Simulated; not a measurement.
# ZrCl4 alone in a box

Aim: the energy and shape of free ZrCl4, as the reference for adsorption energies. It sits in a large box of unequal sides, at the Γ point alone, without symmetry.

Method: DFT PBE, scalar-relativistic, plane waves, PAW.

## Step 1: The starting structure

Bond lengths: Zr1–Cl2 2.313 Å, Zr1–Cl3 2.327 Å, Zr1–Cl4 2.362 Å, Zr1–Cl5 2.350 Å. Angles: Cl2–Zr1–Cl3 109.9°, Cl2–Zr1–Cl4 108.6°, Cl2–Zr1–Cl5 109.5°, Cl3–Zr1–Cl4 109.8°, Cl3–Zr1–Cl5 109.8°, Cl4–Zr1–Cl5 109.2°.

Coordinates:

```xyz
5

Zr    7.0091    7.2404    7.4994
Cl    8.3274    8.6004    8.8268
Cl    8.3556    5.8937    6.1626
Cl    5.6452    8.6063    6.1388
Cl    5.6444    5.8974    8.8612
```

## Step 2: Relaxation

Contents of input.yaml:

```yaml
crystal:
  lattice:
    - [14.0, 0.0, 0.0]
    - [0.0, 14.5, 0.0]
    - [0.0, 0.0, 15.0]
  atoms:
    - { symbol: Zr, position: [0.5006522486, 0.499336409, 0.4999566759] }
    - { symbol: Cl, position: [0.5948131763, 0.5931293585, 0.5884561731] }
    - { symbol: Cl, position: [0.5968258766, 0.406459124, 0.4108397413] }
    - { symbol: Cl, position: [0.4032262997, 0.593540876, 0.4092536215] }
    - { symbol: Cl, position: [0.4031741234, 0.4067192292, 0.5907463785] }
  symmetry: { detect: false }
basis:
  ecutwfc: 420
kpoints:
  mp_grid: { grid: [1, 1, 1] }
hamiltonian:
  xc: pbe
scf:
  occupations: { method: gaussian, width: 0.005 }
output:
  forces: true
  eigenvalues: true
relax:
  adjacent_minimum: "off"
  f_tol: 0.01
  max_steps: 120
```

The run is started by

```bash
$ dft run input.yaml --threads 4 --pin off --max-ram 11264MiB --backend cpu --events-out ev --progress --plain --runs-dir out
```

The log of the run, shortened:

```text
Warning: RAYON_NUM_THREADS=4 ignored (pool sized by the plan → 4); use --threads N
[...]
Pseudopotentials: kind: paw
Pseudopotential: Zr, paw, valence charge 12, recommended cutoff 420 eV (normal), Zr.paw
Pseudopotential: Cl, paw, valence charge 7, recommended cutoff 420 eV (normal), Cl.paw
Functional definition: PBE
[...]
Crystal: 5 atoms, lattice volume = 3045.000 Å³
Basis set: ecut = 420 eV, 59533 PW (Γ), exchange–correlation on 192×200×216 points (8 copies of the dense FFT grid, shifted against one another)
Bands: 25, of which v1, the nominal top of the filled ones, is band 20 counted from 1 (19 counted from 0)
Symmetry: 1 space group operations
k-points: 1
[...]
SCF iter   1: F=—  HF=-8510.607508 eV  |F-HF|=—  |Δ(HF+E_count)|=         —  Δρ=2.95e-4  dr2=9.01e-3  ethr=1.77e-3  ⟨swp⟩=9.0  Hψ=134  notcnv=0
[...]
relax step   1: F+E_penalty+E_count = -8510.61498990 eV  Δ(F+E_penalty+E_count) = +0.000e0 eV  max|allowed force component| = 6.020e-1 eV/Å  Δτ_max = 0.0000 Å  (7 SCF iters, dr2 threshold 2.50e-6 eV, accepted)
[...]
relax step   3: F+E_penalty+E_count = -8510.62705270 eV  Δ(F+E_penalty+E_count) = -1.034e-3 eV  max|allowed force component| = 5.393e-3 eV/Å  Δτ_max = 0.0063 Å  (5 SCF iters, dr2 threshold 1.31e-6 eV, accepted)
[...]
relax step   4: F+E_penalty+E_count = -8510.62705271 eV  Δ(F+E_penalty+E_count) = -1.424e-8 eV  max|allowed force component| = 5.640e-3 eV/Å  Δτ_max = 0.0000 Å  (2 SCF iters, accepted)
SCF converged after 2 iterations
Free energy (F): -8510.627053 eV
[...]
E sigma→0 (E₀):  -8510.627053 eV
Fermi energy:    -5.503899 eV
[...]
--- Forces (eV/Å), atoms counted from 1 ---
  atom   1  Zr     0.00561444     0.00027582     0.00214200
  atom   2  Cl    -0.00070713    -0.00157944    -0.00063242
  atom   3  Cl    -0.00455070     0.00206819     0.00270600
  atom   4  Cl    -0.00151295    -0.00159079    -0.00108786
  atom   5  Cl     0.00102755     0.00077095    -0.00319447
[...]
--- Band table (eV) ---
  k-point 0: bands = ["-55.1010", "-33.2111", "-33.2108", "-33.2105", "-20.3542", "-20.1178", "-20.1172", "-20.1165", "-9.4262", "-9.2487", "-9.2480", "-9.2474", "-8.8415", "-8.8413", "-8.3597", "-8.3592", "-8.3585", "-7.8879", "-7.8871", "-7.8868", "-3.1210", "-3.1208", "-2.2518", [...]
--- Relaxed structure (4 steps of the walk, 4 accepted, 0 SCFs on fresh bases) ---
  F+E_penalty+E_count = -8510.62705271 eV   max|allowed force component| = 5.640e-3 eV/Å
  atoms:
    - { symbol: Zr, position: [0.499688244316011, 0.4997674453857565, 0.49981504604939825] }
    - { symbol: Cl, position: [0.5954465685779676, 0.5932422502320268, 0.5891714864872866] }
    - { symbol: Cl, position: [0.5962561547924309, 0.4067261810543676, 0.41074839100867216] }
    - { symbol: Cl, position: [0.4036849723333283, 0.5920744275577565, 0.4095643732360863] }
    - { symbol: Cl, position: [0.40361578458026226, 0.4073746924700923, 0.5899532935185566] }
```

Wall time 11 s (4 threads of Arm Neoverse V1, shared host); peak memory 1.4 GiB.

```
step  energy from step 1 (eV)  largest force component (eV/Å)
   1                   0.0000                          0.6020
   2                  -0.0110                          0.1449
   3                  -0.0121                          0.0054
   4                  -0.0121                          0.0056
```

After: Bond lengths: Zr1–Cl2 2.330 Å, Zr1–Cl3 2.331 Å, Zr1–Cl4 2.330 Å, Zr1–Cl5 2.331 Å. Angles: Cl2–Zr1–Cl3 109.4°, Cl2–Zr1–Cl4 109.4°, Cl2–Zr1–Cl5 109.4°, Cl3–Zr1–Cl4 109.5°, Cl3–Zr1–Cl5 109.5°, Cl4–Zr1–Cl5 109.5°.

## Step 3: Results

| quantity | value |
| --- | --- |
| energy | -8510.6271 eV |
| shortest bond | 2.330 Å |
| gap between highest filled and lowest empty level | 4.77 eV |

In words: The run has no spin polarisation, as suits a closed shell.
